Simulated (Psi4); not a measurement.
# InH2I (SMILES [InH2][I]) at FNO-CCSD/def2-SVPD (core potential)

Aim: the energy change on altering one bond length of InH2I at FNO-CCSD/def2-SVPD (core potential), from 2 runs. 

The calculation is run with Psi4 1.11.

1 further run of the same task is left out (set aside as unsound or not needed).

### Step 1. The system as given

The species is InH2I (4 atoms), meant as a singlet with charge 0. SMILES: `[InH2][I]`. The shape is that of a PBE0-D4/def2-TZVP optimisation.

Bond lengths: In1–I2 2.673 Å, In1–H3 1.708 Å, In1–H4 1.708 Å. Angles: I2–In1–H3 113.9°, I2–In1–H4 113.9°, H3–In1–H4 132.3°.

### Step 2. A single-point energy at FNO-CCSD/def2-SVPD (core potential)

File h2iin.py:

```python
import psi4

psi4.set_memory(1600000000)
psi4.set_num_threads(1)
psi4.core.set_output_file('output.dat', False)

m = psi4.geometry("""
0 1
In
I 1 2.67291
H 1 1.708359 2 113.86859
H 1 1.708476 3 132.26051 2 179.99083
""")

psi4.set_options(dict(basis='def2-SVPD', scf_type='pk', num_frozen_docc=8))

result = psi4.energy('fno-ccsd')
print('E =', round(result, 9))
for k, v in sorted(psi4.core.scalar_variables().items()):
    print(f'{k:45s} {v:18.10f}')
```

Launch:

```console
python h2iin.py
```

output.dat:

```text
[...]
    !!!  WARNING: ECP capability is in beta. Please check occupations closely.  !!!
[...]
  Running in c1 symmetry.
[...]
  Nuclear repulsion =  124.250281735920439
[...]
  Multiplicity = 1
[...]
  Nalpha       = 24
  Nbeta        = 24
[...]
    Number of basis functions: 83
[...]
   @RHF iter   1:  -486.77836412454900   -3.09768e+00   8.16145e-03 ADIIS/DIIS
[...]
   @RHF iter  11:  -487.06029647232606   -2.78533e-12   2.68318e-09 DIIS
[...]
    Orbital Energies [Eh]
    ---------------------
    Doubly Occupied:
       1A     -7.716428     2A     -5.569165     3A     -5.563208
       4A     -5.561944     5A     -5.423262     6A     -3.683413
       7A     -3.677849     8A     -3.673684     9A     -2.263775
      10A     -2.261544    11A     -2.260228    12A     -2.254272
      13A     -2.254213    14A     -1.071501    15A     -1.066717
      16A     -1.063409    17A     -1.061067    18A     -1.061027
      19A     -0.868362    20A     -0.565955    21A     -0.446196
      22A     -0.400140    23A     -0.367945    24A     -0.358595
[...]
  @RHF Final Energy:  -487.06029647232606
   => Energetics <=
    Nuclear Repulsion Energy =            124.2502817359204386
    One-Electron Energy =               -1101.6333617362099631
    Two-Electron Energy =                 490.3227835279634519
    Total Energy =                       -487.0602964723260584
[...]
 Multipole Moments:
 ------------------------------------------------------------------------------------
     Multipole            Electronic (a.u.)      Nuclear  (a.u.)        Total (a.u.)
 ------------------------------------------------------------------------------------
 L = 1.  Multiply by 2.5417464519 to convert [e a0] to [Debye]
 Dipole X            :          0.0004080           -0.0003065            0.0001015
 Dipole Y            :          0.0001867           -0.0001198            0.0000668
 Dipole Z            :          0.9652260           -2.0077336           -1.0425076
 Magnitude           :                                                    1.0425076
[...]
      * MP2 total energy:                   -487.281650281077
[...]
      * MP2 total energy:                   -487.281650281077
[...]
      * MP3 total energy:                   -487.301390840871
[...]
      * CCSD total energy:                  -487.306413966358
[...]
```

It took 85 s on 1 thread of Intel Xeon at 2.50GHz (Skylake/Cascade Lake), shared host; peak memory 0.51 GiB.

### Step 3. The distorted shape

File h2iin.dat:

```
memory 1600 MB

molecule {
  0 1
  In
  I 1 2.67291
  H 1 2.3917 2 113.8686
  H 1 1.708476 3 132.2605 2 179.99082
  units angstrom
}

set globals {
  basis           def2-SVPD
  reference       rhf
  scf_type        pk
  num_frozen_docc 8
}

result = energy("fno-ccsd")
```

Launch:

```console
psi4 h2iin.dat h2iin.out -n 1
```

h2iin.out:

```text
[...]
    !!!  WARNING: ECP capability is in beta. Please check occupations closely.  !!!
[...]
  Running in c1 symmetry.
[...]
  Nuclear repulsion =  121.911402937661649
[...]
  Multiplicity = 1
[...]
  Nalpha       = 24
  Nbeta        = 24
[...]
    Number of basis functions: 83
[...]
   @RHF iter   1:  -486.67627580578687   -3.28027e+00   8.60538e-03 DIIS/ADIIS
[...]
   @RHF iter  11:  -487.00742451921406   -5.40012e-12   3.70799e-09 DIIS
[...]
    Orbital Energies [Eh]
    ---------------------
    Doubly Occupied:
       1A     -7.728481     2A     -5.581622     3A     -5.574944
       4A     -5.573805     5A     -5.442756     6A     -3.703057
       7A     -3.697550     8A     -3.693506     9A     -2.276243
      10A     -2.273723    11A     -2.272538    12A     -2.265827
      13A     -2.265783    14A     -1.089871    15A     -1.085644
      16A     -1.082270    17A     -1.080593    18A     -1.075959
      19A     -0.878936    20A     -0.551767    21A     -0.422467
      22A     -0.385922    23A     -0.377969    24A     -0.355623
[...]
  @RHF Final Energy:  -487.00742451921406
   => Energetics <=
    Nuclear Repulsion Energy =            121.9114029376616486
    One-Electron Energy =               -1096.3639373212138253
    Two-Electron Energy =                 487.4451098643380647
    Total Energy =                       -487.0074245192140552
[...]
 Multipole Moments:
 ------------------------------------------------------------------------------------
     Multipole            Electronic (a.u.)      Nuclear  (a.u.)        Total (a.u.)
 ------------------------------------------------------------------------------------
 L = 1.  Multiply by 2.5417464519 to convert [e a0] to [Debye]
 Dipole X            :          0.0003924           -0.0003069            0.0000855
 Dipole Y            :         -1.4862530            0.9464751           -0.5397779
 Dipole Z            :          1.7879113           -2.4265868           -0.6386755
 Magnitude           :                                                    0.8362216
[...]
      * MP2 total energy:                   -487.230319190962
[...]
      * MP2 total energy:                   -487.230319190962
[...]
      * MP3 total energy:                   -487.252336004587
[...]
      * CCSD total energy:                  -487.260240755377
[...]
```

Wall time 94 s (1 thread of Intel Xeon at 2.50GHz (Skylake/Cascade Lake), shared host); peak memory 0.51 GiB.

### Step 4. Results

Level: FNO-CCSD/def2-SVPD (core potential), 8 core orbitals frozen.

| quantity | value |
| --- | --- |
| first shape: total energy | -487.30641 Eh |
| first shape: HOMO energy (Hartree–Fock orbitals) | -9.76 eV |
| first shape: LUMO energy (Hartree–Fock orbitals) | 0.40 eV |
| first shape: HOMO–LUMO gap (Hartree–Fock orbitals) | 10.16 eV |
| first shape: correlation energy (8 core orbitals frozen) | -246.1 mEh |
| first shape: T1 diagnostic | 0.009 |
| distorted shape: total energy | -487.26024 Eh |
| distorted shape: HOMO energy (Hartree–Fock orbitals) | -9.68 eV |
| distorted shape: LUMO energy (Hartree–Fock orbitals) | 0.25 eV |
| distorted shape: HOMO–LUMO gap (Hartree–Fock orbitals) | 9.93 eV |
| distorted shape: correlation energy (8 core orbitals frozen) | -252.8 mEh |
| distorted shape: T1 diagnostic | 0.011 |
| energy change with the In1–H3 bond stretched from 1.708 to 2.392 Å | 1.256 eV |

What this shows: With the In1–H3 bond stretched from 1.708 to 2.392 Å the energy rises by 1.26 eV (29 kcal/mol). The first shape isn't relaxed at this level, so the change isn't measured from a minimum.
